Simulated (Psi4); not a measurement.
# UMP3/def2-SVPD run of GaH2O2 (SMILES [OH][Ga][OH])

Aim: the vertical ionisation energy of GaH2O2 at UMP3/def2-SVPD, from 2 runs. 

Program for the calculation: Psi4 1.11.

## (1) The system as given

GaH2O2: 5 atoms, total charge 0, spin state doublet. As SMILES, `[OH][Ga][OH]`. The coordinates come from a PBE0-D4/def2-TZVP relaxation. This is one conformer, not always the lowest.

Bond lengths: O1–Ga2 1.804 Å, Ga2–O3 1.795 Å, O1–H4 0.960 Å, O3–H5 0.963 Å. Angles: O1–Ga2–O3 114.9°, Ga2–O1–H4 114.9°, Ga2–O3–H5 111.1°.

## (2) The energy at UMP3/def2-SVPD

File gah2o2_ase.py:

```python
import numpy as np
from ase.calculators.psi4 import Psi4
from ase import Atoms

mol = Atoms(['O', 'Ga', 'O', 'H', 'H'], positions=[
    [-0.370600, 0.021600, -1.274400],
    [-0.311700, -0.753800, 0.353600],
    [0.618200, 0.154900, 1.591100],
    [-0.867400, -0.464600, -1.936500],
    [0.981500, 0.968200, 1.224700],
])
calc = Psi4(atoms=mol, method='mp3', basis='def2-SVPD', memory='2200MB', num_threads=1, charge=0, multiplicity=2, label='calc', reference='uhf')
calc.psi4.set_options({'puream': True, 'e_convergence': 1e-09, 'd_convergence': 1e-08, 'scf_type': 'pk', 'num_frozen_docc': 11, 'maxiter': 100, 'mp_type': 'conv'})
mol.calc = calc

print(f'energy: {mol.get_potential_energy():.6f} eV')
```

Launch:

```console
$ python gah2o2_ase.py
```

calc.dat:

```text
[...]
  Running in c1 symmetry.
[...]
  Nuclear repulsion =  182.431292115847441
[...]
  Multiplicity = 2
[...]
  Nalpha       = 25
  Nbeta        = 24
[...]
    Number of basis functions: 100
[...]
   @UHF iter   1: -2072.53968493403454   -3.68267e+00   2.24345e-02 DIIS/ADIIS
[...]
   @UHF iter  16: -2073.81871747445848   -1.09139e-11   9.82798e-09 DIIS
[...]
   @S^2 Observed:                7.553237463E-01
[...]
    Orbital Energies [Eh]
    ---------------------
    Alpha Occupied:
       1A   -378.810683     2A    -48.176475     3A    -42.517637
       4A    -42.516101     5A    -42.514271     6A    -20.556293
       7A    -20.547942     8A     -6.423051     9A     -4.519443
      10A     -4.516863    11A     -4.512054    12A     -1.313466
      13A     -1.306745    14A     -1.227679    15A     -1.226913
      16A     -1.225694    17A     -1.212388    18A     -1.199805
      19A     -0.685478    20A     -0.655888    21A     -0.562166
      22A     -0.519506    23A     -0.507754    24A     -0.484040
      25A     -0.352383
    Alpha Virtual:
[...]
  @UHF Final Energy: -2073.81871747445848
   => Energetics <=
    Nuclear Repulsion Energy =            182.4312921158474410
    One-Electron Energy =               -3256.8387227964640260
    Two-Electron Energy =                1000.5887132061578768
    Total Energy =                      -2073.8187174744584809
  UHF NO Occupations:
  HONO-2 :   23  A 1.9995652
  HONO-1 :   24  A 1.9982984
[...]
 Multipole Moments:
 ------------------------------------------------------------------------------------
     Multipole            Electronic (a.u.)      Nuclear  (a.u.)        Total (a.u.)
 ------------------------------------------------------------------------------------
 L = 1.  Multiply by 2.5417464519 to convert [e a0] to [Debye]
 Dipole X            :         -1.8251707            1.3598250           -0.4653458
 Dipole Y            :         -3.7437328            3.2045837           -0.5391491
 Dipole Z            :          1.2178289           -1.6796047           -0.4617758
 Magnitude           :                                                    0.8488023
[...]
	SCS-MP2 Total Energy (a.u.)        : -2074.38771268365463
	SOS-MP2 Total Energy (a.u.)        : -2074.37104456520228
[...]
	SOS-PI-MP2 Total Energy (a.u.)     : -2074.41353126449030
[...]
	MP2 Total Energy (a.u.)            : -2074.42104892055977
[...]
	SCS-MP3 Total Energy (a.u.)        : -2074.38181491511432
[...]
	MP3 Total Energy (a.u.)            : -2074.39745784639808
[...]
```

On the terminal:

```text
energy: -56447.229993 eV
```

Wall time 25 s (1 thread of Intel Xeon Platinum 8259CL at 2.50GHz (Skylake/Cascade Lake), shared host); peak memory 0.8 GiB.

## (3) The singlet cation

File gah2o2.py:

```python
import psi4

psi4.set_memory(2200000000)
psi4.set_num_threads(1)
psi4.set_output_file('output.dat', False)

m = psi4.geometry("""
1 1
O
Ga 1 1.804189
O 2 1.794953 1 114.92572
H 1 0.959988 2 114.93381 3 179.95981
H 3 0.963168 2 111.13841 1 0.04549
symmetry c1
no_reorient
no_com
""")

psi4.set_options({
    'basis': 'def2-SVPD',
    'puream': True,
    'e_convergence': 1e-09,
    'd_convergence': 1e-08,
    'scf_type': 'pk',
    'num_frozen_docc': 11,
    'mp_type': 'conv',
})

E, wfn = psi4.energy('mp3', return_wfn=True)
print(f'mp3 energy: {E:.10f} Eh')
```

Launch:

```console
$ python gah2o2.py
```

output.dat:

```text
[...]
  Running in c1 symmetry.
[...]
  Nuclear repulsion =  182.431293600732971
[...]
  Multiplicity = 1
[...]
  Nalpha       = 24
  Nbeta        = 24
[...]
    Number of basis functions: 100
[...]
   @RHF iter   1: -2072.37157867367341   -3.51456e+00   2.18377e-02 ADIIS/DIIS
[...]
   @RHF iter  13: -2073.49018686888076   -4.54747e-12   4.22678e-09 DIIS
[...]
    Orbital Energies [Eh]
    ---------------------
    Doubly Occupied:
       1A   -379.136788     2A    -48.500020     3A    -42.842576
       4A    -42.841430     5A    -42.837828     6A    -20.818347
       7A    -20.785060     8A     -6.743651     9A     -4.841112
      10A     -4.840145    11A     -4.833840    12A     -1.582432
      13A     -1.572303    14A     -1.552717    15A     -1.550680
      16A     -1.546369    17A     -1.499421    18A     -1.476573
      19A     -0.920071    20A     -0.879250    21A     -0.772999
      22A     -0.751050    23A     -0.728369    24A     -0.715440
[...]
  @RHF Final Energy: -2073.49018686888076
   => Energetics <=
    Nuclear Repulsion Energy =            182.4312936007329711
    One-Electron Energy =               -3242.7060221812480449
    Two-Electron Energy =                 986.7845417116341196
    Total Energy =                      -2073.4901868688807554
[...]
 Multipole Moments:
 ------------------------------------------------------------------------------------
     Multipole            Electronic (a.u.)      Nuclear  (a.u.)        Total (a.u.)
 ------------------------------------------------------------------------------------
 L = 1.  Multiply by 2.5417464519 to convert [e a0] to [Debye]
 Dipole X            :         -0.0001312            0.0001009           -0.0000303
 Dipole Y            :          4.4124779           -2.6126430            1.7998349
 Dipole Z            :          3.0806169           -2.8484463            0.2321706
 Magnitude           :                                                    1.8147475
[...]
	SCS-MP2 Total Energy (a.u.)        : -2074.06395887907183
	SOS-MP2 Total Energy (a.u.)        : -2074.04814128599946
[...]
	SOS-PI-MP2 Total Energy (a.u.)     : -2074.09106085654685
[...]
	MP2 Total Energy (a.u.)            : -2074.09559406521703
[...]
	SCS-MP3 Total Energy (a.u.)        : -2074.05688223578545
[...]
	MP3 Total Energy (a.u.)            : -2074.06728749207105
[...]
```

Standard output:

```text
mp3 energy: -2074.0672874921 Eh
```

It took 13 s on 1 thread of Intel Xeon Platinum 8259CL at 2.50GHz (Skylake/Cascade Lake), shared host; peak memory 0.79 GiB.

## (4) Results

At UMP3/def2-SVPD, 11 core orbitals frozen:

| quantity | value |
| --- | --- |
| doublet GaH2O2: total energy | -2074.39746 Eh |
| doublet GaH2O2: HOMO energy (Hartree–Fock orbitals) (highest over α and β) | -9.59 eV |
| doublet GaH2O2: LUMO energy (Hartree–Fock orbitals) (lowest over α and β) | 0.00 eV |
| doublet GaH2O2: correlation energy (11 core orbitals frozen) | -578.7 mEh |
| doublet GaH2O2: ⟨S²⟩ of the reference determinant | 0.755 |
| singlet cation: total energy | -2074.06729 Eh |
| singlet cation: HOMO energy (Hartree–Fock orbitals) | -19.47 eV |
| singlet cation: LUMO energy (Hartree–Fock orbitals) | -8.27 eV |
| singlet cation: HOMO–LUMO gap (Hartree–Fock orbitals) | 11.20 eV |
| singlet cation: correlation energy (11 core orbitals frozen) | -577.1 mEh |
| vertical ionisation energy (to the singlet cation) | 8.984 eV |

**Reading.** The vertical ionisation energy comes to 8.98 eV (867 kJ/mol). Only the singlet of the ionised species was computed; a triplet could lie lower.
